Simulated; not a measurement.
# CaMn2As2: the cost of one run

Method: DFT PBE, scalar-relativistic, plane waves, PAW.

### Step 1. Starting point

It takes space group P-3m1 (No. 164, trigonal). The conventional cell has a = 3.981 Å, b = 3.981 Å, c = 6.994 Å, α = 90.00°, β = 90.00°, γ = 120.00°. Ca (site symmetry -3m) has 6 As at 2.98 Å as nearest neighbours. Around Mn (site symmetry 3m) lie 4 As at 2.40 to 2.43 Å. As (site symmetry 3m) is surrounded by 4 Mn at 2.40 to 2.43 Å and 3 Ca at 2.98 Å.

Coordinates:

```cif
data_structure
_symmetry_space_group_name_H-M 'P 1'
_symmetry_Int_Tables_number 1
_cell_length_a 3.9808
_cell_length_b 3.9808
_cell_length_c 6.9940
_cell_angle_alpha 90.000
_cell_angle_beta 90.000
_cell_angle_gamma 120.000
_cell_volume 95.98
loop_
_atom_site_label
_atom_site_type_symbol
_atom_site_fract_x
_atom_site_fract_y
_atom_site_fract_z
_atom_site_occupancy
Ca1 Ca 0.00000 0.00000 0.00000 1
Mn1 Mn 0.33333 0.66667 0.61487 1
Mn2 Mn 0.66667 0.33333 0.38513 1
As1 As 0.66667 0.33333 0.72883 1
As2 As 0.33333 0.66667 0.27117 1
```

This cell comes from an earlier session at PBE: 19.197 Å³/atom at 0.01 GPa, on a 12×12×6 mesh.

### Step 2. Antiferromagnetic, in the cell as typed

The input, input.yaml:

```yaml
crystal:
  lattice:
    - [3.980796724, 0.0, 0.0]
    - [-1.990398362, 3.4474710903, 0.0]
    - [0.0, 0.0, 6.9939988066]
  atoms:
    - { symbol: Ca, position: [0.0, 0.0, 0.0] }
    - { symbol: Mn, position: [0.3333333333, 0.6666666667, 0.6148688741], spin: 3.5 }
    - { symbol: Mn, position: [0.6666666667, 0.3333333333, 0.3851311259], spin: -3.5 }
    - { symbol: As, position: [0.6666666667, 0.3333333333, 0.7288275615] }
    - { symbol: As, position: [0.3333333333, 0.6666666667, 0.2711724385] }
basis:
  ecutwfc: 420
  ecutrho_ratio: 4
kpoints:
  mp_grid: { grid: [12, 12, 6] }
hamiltonian:
  xc: pbe
scf:
  occupations: { method: gaussian, width: 0.05 }
  lower_state_search: "off"
output:
  forces: true
  stress: true
  eigenvalues: true
  populations: true
magnetization:
  spin_polarized: true
```

Run with:

```sh
$ dft run input.yaml --threads 1 --pin off --max-ram 2560MiB --backend cpu --events-out ev --progress --plain --runs-dir out
```

What time and memory should one allow on 1 thread of AMD EPYC (Zen 3), shared host?

About 5.3 min, with a peak of 0.84 GiB.
